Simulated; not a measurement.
**NO2F (nitryl fluoride) at HF/STO-3G**

What is the electronic atomisation energy of NO2F (nitryl fluoride) at HF/STO-3G? 

The calculation is run with an electronic-structure code.

58 further runs of the same task are left out: 10 that didn't finish, 48 set aside as unsound or not needed.

## (1) The system as given

The species is NO2F (4 atoms), meant as a singlet with charge 0. As SMILES, `O=[N+]([O-])F`. The coordinates come from a GFN2-xTB relaxation.

Bond lengths: O1–N2 1.145 Å, N2–O3 1.145 Å. Angles: O1–N2–O3 140.2°. A long bond or contact: N2–F4 1.545 Å.

## (2) The energy at HF/STO-3G

Contents of in.yaml:

```yaml
crystal:
  periodic: [false, false, false]
  atoms:
    - symbol: O
      position_ang: [0.188740, 0.465950, 1.115660]
    - symbol: "N"
      position_ang: [0.109710, -0.098240, 0.122020]
    - symbol: O
      position_ang: [0.475520, -1.064170, -0.373030]
    - symbol: F
      position_ang: [-0.773970, 0.696460, -0.864650]
basis:
  gaussian: {orbitals: STO-3G}
hamiltonian: {xc: hf}
accuracy: high
```

Command:

```bash
$ dft run in.yaml --threads 1 --pin off --max-ram 2610MiB --events-out events.jsonl --progress --plain --runs-dir runs
```

Standard output:

```text
Warning: RAYON_NUM_THREADS=1 ignored (pool sized by the plan → 1); use --threads N
Functional definition: HF
  name "HF"
  exchange = exact_x
  correlation = 0
368 factors; integrals over basis functions are off by at most 3.8e-8 eV
mean field evaluation 1: about -8133.4913 eV, gradient 5.2e1 eV
mean field evaluation 2: about -8133.6699 eV, gradient 5.2e1 eV
mean field evaluation 4: about -8141.7266 eV, gradient 2.4e0 eV
mean field evaluation 8: about -8141.7737 eV, gradient 1.2e-1 eV
mean field -8141.77370676 eV, -299.2046650310 hartree, gradient 9.0e-9 eV, S^2 0.000000; 0 other end points of the search recorded, 0 dependent functions left out
reference -8141.77370676 eV, -299.2046650310 hartree; 16, 16 occupied and 4, 4 virtual orbitals, 368 factors
Total energy: -8141.77370676 eV, -299.2046650310 hartree
```

It took 0.12 s on 1 thread of Arm Neoverse V1, shared host.

## (3) The F atom at the same level

Contents of run.yaml:

```yaml
crystal:
  periodic: [false, false, false]
  atoms:
    - symbol: F
      position_ang: [0.000000, 0.000000, 0.000000]
basis:
  gaussian: {orbitals: STO-3G}
magnetization: {spin_polarized: true, initial_magnetization: 1}
hamiltonian: {xc: hf}
accuracy: high
```

Run the same way, it converges to -97.98651 Eh (log not shown).

## (4) The N atom, same level

Contents of in.yaml:

```yaml
crystal:
  periodic: [false, false, false]
  atoms:
    - symbol: "N"
      position_ang: [0.000000, 0.000000, 0.000000]
basis:
  gaussian:
    orbitals: STO-3G
hamiltonian:
  xc: hf
accuracy: high
magnetization:
  spin_polarized: true
  initial_magnetization: 3
```

Command:

```bash
$ dft run in.yaml --threads 1 --pin off --max-ram 2610MiB --events-out events.jsonl --progress --plain --runs-dir runs
```

Standard output:

```text
Warning: RAYON_NUM_THREADS=1 ignored (pool sized by the plan → 1); use --threads N
[... 4 set-up lines as earlier in the session ...]
15 factors; integrals over basis functions are off by at most 1.1e-9 eV
mean field evaluation 1: about -1461.7687 eV, gradient 1.8e-14 eV
mean field evaluation 2: about -1461.7687 eV, gradient 0.0e0 eV
mean field -1461.76873496 eV, -53.7190101874 hartree, gradient 0.0e0 eV, S^2 3.750000; 0 other end points of the search recorded, 0 dependent functions left out
reference -1461.76873496 eV, -53.7190101874 hartree; 5, 2 occupied and 0, 3 virtual orbitals, 15 factors
Total energy: -1461.76873496 eV, -53.7190101874 hartree
```

Run time: 0.04 s. Hardware: 1 thread of Arm Neoverse V1, shared host.

## (5) The O atom, same level

Contents of input.yaml:

```yaml
crystal:
  periodic: [false, false, false]
  atoms:
    - {symbol: O, position_ang: [0.000000, 0.000000, 0.000000]}
basis:
  gaussian: {orbitals: STO-3G}
accuracy: high
magnetization: {spin_polarized: true, initial_magnetization: 2}
total_charge: 0
hamiltonian: {xc: hf}
```

Run the same way, it converges to -73.80415 Eh (log not shown).

## (6) Results

Level: HF/STO-3G.

| quantity | value |
| --- | --- |
| molecule: total energy | -299.20467 Eh |
| F atom: total energy | -97.98651 Eh |
| F atom: ⟨S²⟩ | 0.750 |
| N atom: total energy | -53.71901 Eh |
| N atom: ⟨S²⟩ | 3.750 |
| O atom: total energy | -73.80415 Eh |
| O atom: ⟨S²⟩ | 2.000 |
| electronic atomisation energy | -2.970 eV |

**Reading.** At this level the free atoms lie 2.97 eV (68 kcal/mol) below the molecule. In a minimal basis such a difference can be off by several eV, whatever the method.
